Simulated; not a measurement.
This script drives the program, Python API.

The script, `c3h7bo2_opt.py`:
```python
"""Relax the C3H7BO2 molecule."""

import itertools

import dft as az
from ase.data import atomic_numbers, covalent_radii
import numpy as np

GEOMETRY = """
B     2.16660    0.36580   -0.28700
C     0.71260   -0.25010   -0.47010
O     0.30430   -0.85650    0.73140
C    -1.03810   -0.51360    0.88730
C    -1.37960    0.44120   -0.22410
O    -0.17830    0.76890   -0.84560
H     2.69710    0.90390   -1.19510
H     2.72400    0.29000    0.75230
H     0.75690   -1.01780   -1.27350
H    -1.66870   -1.42720    0.83440
H    -1.17810   -0.02770    1.87690
H    -2.06020   -0.03790   -0.96170
H    -1.85850    1.36090    0.17480
"""

system = az.Crystal.molecule()
for line in GEOMETRY.strip().splitlines():
    symbol, *xyz = line.split()
    system = system.atom(symbol, [float(v) for v in xyz])

job = system.calculation()
job = job.basis(gaussian="def2-SVP")
job = job.functional("pbe0")
symbols = [site.symbol for site in system.cartesian_sites]
start = np.array([site.position_ang for site in system.cartesian_sites], dtype=float)
summary = job.relax(force_tolerance=0.005).run(threads=1, backend="cpu").report
end = np.array(summary["positions_ang"])

print(f"E = {summary['free_energy_ev']:.6f} eV = {summary['free_energy_ev'] / 27.211386246:.7f} Ha")
print("converged:", summary["converged"], " doubts:", summary["published_state_doubts"] or "none")

# pairs closer than 1.2 times the sum of covalent radii, before or after
radius = [covalent_radii[atomic_numbers[s]] for s in symbols]
span = lambda where, i, j: np.linalg.norm(where[i] - where[j])
bonded = [(i, j) for i, j in itertools.combinations(range(len(symbols)), 2) if min(span(start, i, j), span(end, i, j)) < 1.2 * (radius[i] + radius[j])]
print("pair        before    after (A)")
for i, j in bonded:
    print(f"{symbols[i]}{i}-{symbols[j]}{j}".ljust(10), f"{span(start, i, j):8.4f} {span(end, i, j):8.4f}")
with open("c3h7bo2_opt.xyz", "w") as handle:
    handle.write(f"{len(symbols)}\nrelaxed C3H7BO2\n")
    handle.writelines(f"{s:2s} {x:11.6f} {y:11.6f} {z:11.6f}\n" for s, (x, y, z) in zip(symbols, end))
```

It is started by `python c3h7bo2_opt.py`. Estimate its wall time and peak memory on 1 thread of Arm Neoverse V1, with other jobs on the host.

It took about 5.5 min, with a peak of 0.35 GiB, for 1 run of the engine.

```console
$ python c3h7bo2_opt.py
E = -7979.062093 eV = -293.2251235 Ha
converged: True  doubts: none
pair        before    after (A)
B0-C1        1.5896   1.5550
B0-H6        1.1814   1.2180
B0-H7        1.1818   1.2179
B0-H8        2.2079   1.2426
C1-O2        1.4064   1.3078
C1-O5        1.4047   1.3079
C1-H8        1.1121   2.1022
O2-C3        1.3942   1.4309
C3-C4        1.5045   1.5259
C3-H9        1.1114   1.0979
C3-H10       1.1113   1.0994
C4-O5        1.3917   1.4309
C4-H11       1.1121   1.0996
C4-H12       1.1110   1.0978
```

It writes `c3h7bo2_opt.xyz`:
```text
13
relaxed C3H7BO2
B     2.161514    0.083046   -0.562277
C     0.674732    0.100502   -0.107046
O     0.190152   -0.638408    0.857129
C    -1.226974   -0.480513    0.976536
C    -1.563703    0.417686   -0.210196
O    -0.270718    0.775661   -0.707726
H     2.433579    1.105515   -1.165646
H     2.888053   -0.249873    0.356795
H     2.056936   -0.855469   -1.370006
H    -1.693427   -1.473458    0.932147
H    -1.440128   -0.024355    1.953907
H    -2.110584   -0.097631   -1.013021
H    -2.099432    1.337198    0.059403
```

Total energies depend on the basis set; only differences at equal settings carry meaning. The end point is the stationary point reached from this start; no frequency run checks that it is a minimum, and the basis set is modest. The bonding changed during the relaxation, so the end is another isomer than the start names.
